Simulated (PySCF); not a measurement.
# C7H8OSi (SMILES C1=C[C@H]2C=C[Si@H](C=C2)O1): levels of theory compared

Wanted: a comparison of 5 runs (HF/STO-3G, PBE0/3-21G, B3LYP/6-31G*, CAM-B3LYP/cc-pVDZ, PBE0/def2-SVP) of C7H8OSi. Input form: a Python script.

Program for the calculation: PySCF 2.14.0.

## 1. Starting point

C7H8OSi: 17 atoms, total charge 0, spin state singlet. SMILES: `C1=C[C@H]2C=C[Si@H](C=C2)O1`. Geometry: relaxed at GFN2-xTB.

Some bond lengths: C1–C2 1.327 Å, C2–C3 1.520 Å, C3–C4 1.510 Å, C4–C5 1.328 Å, C5–Si6 1.881 Å, Si6–C7 1.881 Å, C3–C8 1.510 Å, C7–C8 1.328 Å, C1–O9 1.347 Å, Si6–O9 1.655 Å, C1–H10 1.085 Å, C2–H11 1.079 Å, C3–H12 1.093 Å, C4–H13 1.084 Å, C5–H14 1.080 Å, Si6–H15 1.447 Å. Some angles: C1–C2–C3 126.8°, C2–C1–O9 127.9°, C2–C3–C4 108.9°, C2–C3–C8 108.9°, C4–C3–C8 113.4°, C3–C4–C5 122.1°, C4–C5–Si6 113.5°, C5–Si6–C7 99.1°, C5–Si6–O9 105.1°, C7–Si6–O9 105.1°.

## 2. Energy and gradient at HF/STO-3G (run 1)

Contents of calc.py:

```python
from pyscf import gto

mol = gto.M(
    atom='''
C   -0.712480  -1.787710   0.000000
C   -1.463190  -0.692980   0.000000
C   -0.974110   0.746540   0.000000
C   -0.182880   0.993460   1.262520
C    1.043590   0.513140   1.431360
Si   1.636060  -0.553320   0.000000
C    1.043590   0.513140  -1.431360
C   -0.182880   0.993460  -1.262520
O    0.632490  -1.869280   0.000000
H   -1.174010  -2.769640   0.000000
H   -2.533590  -0.830010   0.000000
H   -1.852770   1.397450   0.000000
H   -0.688340   1.569390   2.028920
H    1.581610   0.700160   2.348370
H    2.933610  -1.193370   0.000000
H    1.581610   0.700160  -2.348370
H   -0.688340   1.569390  -2.028920
''',
    max_memory=9920,
    basis='sto-3g',
    verbose=4,
)

mf = mol.RHF()
mf.conv_tol = 1e-10
mf.kernel()
if not mf.converged:
    mf = mf.newton().run(mf.mo_coeff, mf.mo_occ)

e_final = mf.e_tot
print(f'total energy: {e_final:.8f} hartree')
grad = mf.nuc_grad_method().kernel()
mf.analyze()
```

On the command line:

```console
$ OMP_NUM_THREADS=8 python calc.py
```

The log of the run:

```text
PySCF version 2.14.0

[... 91 lines left out ...]
One-electron Energy =                -1898.580681408788905
[... 13 lines left out ...]
MO #9   energy= -10.9678739924607  occ= 2
[... 11 lines left out ...]
MO #21  energy= -0.656875424888843 occ= 2
[... 11 lines left out ...]
MO #33  energy= -0.356980088673393 occ= 2
[... 11 lines left out ...]
MO #45  energy= 0.643229465957002  occ= 0
[... 11 lines left out ...]
MO #57  energy= 1.08388643099768   occ= 0
[... 77 lines left out ...]
Dipole moment(X, Y, Z, Debye):  0.65488,  0.87594, -0.00000
```

It took 7.2 s on 8 threads of Intel Xeon Platinum 8488C (Sapphire Rapids), shared host; peak memory 0.13 GiB.

## 3. Energy and gradient at PBE0/3-21G (run 2)

Contents of run.py:

```python
from pyscf import gto, dft

mol = gto.M(
    atom='''
C       -0.712480      -1.787710       0.000000
C       -1.463190      -0.692980       0.000000
C       -0.974110       0.746540       0.000000
C       -0.182880       0.993460       1.262520
C        1.043590       0.513140       1.431360
Si       1.636060      -0.553320       0.000000
C        1.043590       0.513140      -1.431360
C       -0.182880       0.993460      -1.262520
O        0.632490      -1.869280       0.000000
H       -1.174010      -2.769640       0.000000
H       -2.533590      -0.830010       0.000000
H       -1.852770       1.397450       0.000000
H       -0.688340       1.569390       2.028920
H        1.581610       0.700160       2.348370
H        2.933610      -1.193370       0.000000
H        1.581610       0.700160      -2.348370
H       -0.688340       1.569390      -2.028920
''',
    charge=0,
    basis='3-21g',
    verbose=4,
    max_memory=9920,
)

calc0 = dft.RKS(mol)
calc0.xc = 'pbe0'
calc0.conv_tol = 1e-10
calc0.grids.level = 5
calc0.kernel()
if not calc0.converged:
    calc0 = calc0.newton().run(calc0.mo_coeff, calc0.mo_occ)

e_tot = calc0.e_tot
print('E(%s) = %.9f' % ('PBE0', e_tot))
grad = calc0.nuc_grad_method().kernel()
calc0.analyze()
```

On the command line:

```console
$ OMP_NUM_THREADS=8 python run.py
```

The log of the run:

```text
PySCF version 2.14.0

[... 114 lines left out ...]
MO #6   energy= -10.1882647037762  occ= 2
[... 18 lines left out ...]
MO #25  energy= -0.464446453960686 occ= 2
[... 18 lines left out ...]
MO #44  energy= 0.16693455607323   occ= 0
[... 18 lines left out ...]
MO #63  energy= 0.708532188942139  occ= 0
[... 18 lines left out ...]
MO #82  energy= 1.10409022582755   occ= 0
[... 18 lines left out ...]
MO #101 energy= 3.20471075784212   occ= 0
[... 121 lines left out ...]
Dipole moment(X, Y, Z, Debye): -0.70627,  1.39686,  0.00000
```

Wall time 13 s (8 threads of Intel Xeon Platinum 8488C (Sapphire Rapids), shared host); peak memory 1 GiB.

Runs 3 to 4 aren't shown in full; the table further down has their settings and results.

## 4. Energy and gradient at PBE0/def2-SVP (run 5)

Changes to calc.py since step 2:

```diff
@@ -1,2 +1,3 @@
-from pyscf import gto
+import pyscf.grad
+from pyscf import gto, dft
 
@@ -22,16 +23,19 @@
 ''',
+    verbose=3,
+    basis='def2-svp',
+    spin=0,
     max_memory=9920,
-    basis='sto-3g',
-    verbose=4,
 )
 
-mf = mol.RHF()
-mf.conv_tol = 1e-10
-mf.kernel()
-if not mf.converged:
-    mf = mf.newton().run(mf.mo_coeff, mf.mo_occ)
+ks = dft.RKS(mol, xc='pbe0')
+ks.conv_tol = 1e-10
+ks.grids.level = 5
+ks.kernel()
+if not ks.converged:
+    ks = ks.newton().run(ks.mo_coeff, ks.mo_occ)
 
-e_final = mf.e_tot
-print(f'total energy: {e_final:.8f} hartree')
-grad = mf.nuc_grad_method().kernel()
-mf.analyze()
+etot = ks.e_tot
+print('Final energy', etot)
+grad = ks.Gradients().kernel()
+dip = ks.dip_moment()
+pop, q = ks.mulliken_pop()
```

On the command line:

```console
$ OMP_NUM_THREADS=8 python calc.py
```

The log of the run:

```text
converged SCF energy = -635.372932113503
Final energy -635.3729321135028
[... 8 lines left out ...]
Dipole moment(X, Y, Z, Debye): -0.60909,  1.08998, -0.00000
[... 188 lines left out ...]
charge of   16H =      0.03228
```

Run time: 31 s. Hardware: 8 threads of Intel Xeon Platinum 8488C (Sapphire Rapids), shared host; peak memory 2.3 GiB.

## 5. Overview of the runs

```
run                               level  integration grid  energy (Eh)  dipole moment (D)  HOMO energy (eV)  LUMO energy (eV)  wall time
  1                           HF/STO-3G                 –  -625.896937               1.09             -6.29              7.81      7.2 s
  2                          PBE0/3-21G                 5  -632.286318               1.57             -5.97             -0.51       13 s
  3  B3LYP/6-31G* (spherical functions)                 5  -636.228828               1.37             -5.78             -0.72       26 s
  4                   CAM-B3LYP/cc-pVDZ                 5  -636.067818               1.20             -7.41              0.48       57 s
  5                       PBE0/def2-SVP                 5  -635.372932               1.25             -6.26             -0.78       31 s
```

## 6. Results

| quantity | value |
| --- | --- |
| run 5: total energy | -635.37293 Eh |
| run 5: dipole moment | 1.25 D |
| run 5: HOMO energy | -6.26 eV |
| run 5: LUMO energy | -0.78 eV |
| run 5: HOMO–LUMO gap | 5.48 eV |
| run 5: largest force on an atom | 1.803 eV/Å |

**Reading.** The dipole moment (its size) runs from 1.09 D (HF/STO-3G) to 1.57 D (PBE0/3-21G). The two ends differ in method and basis. The HOMO–LUMO gap runs from 5.05 eV (B3LYP/6-31G*) to 14.09 eV (HF/STO-3G). Totals of different functionals can't be ranked against each other. In run 1 the basis is minimal, so the values are rough. All runs together took 2.2 min, the longest 57 s.
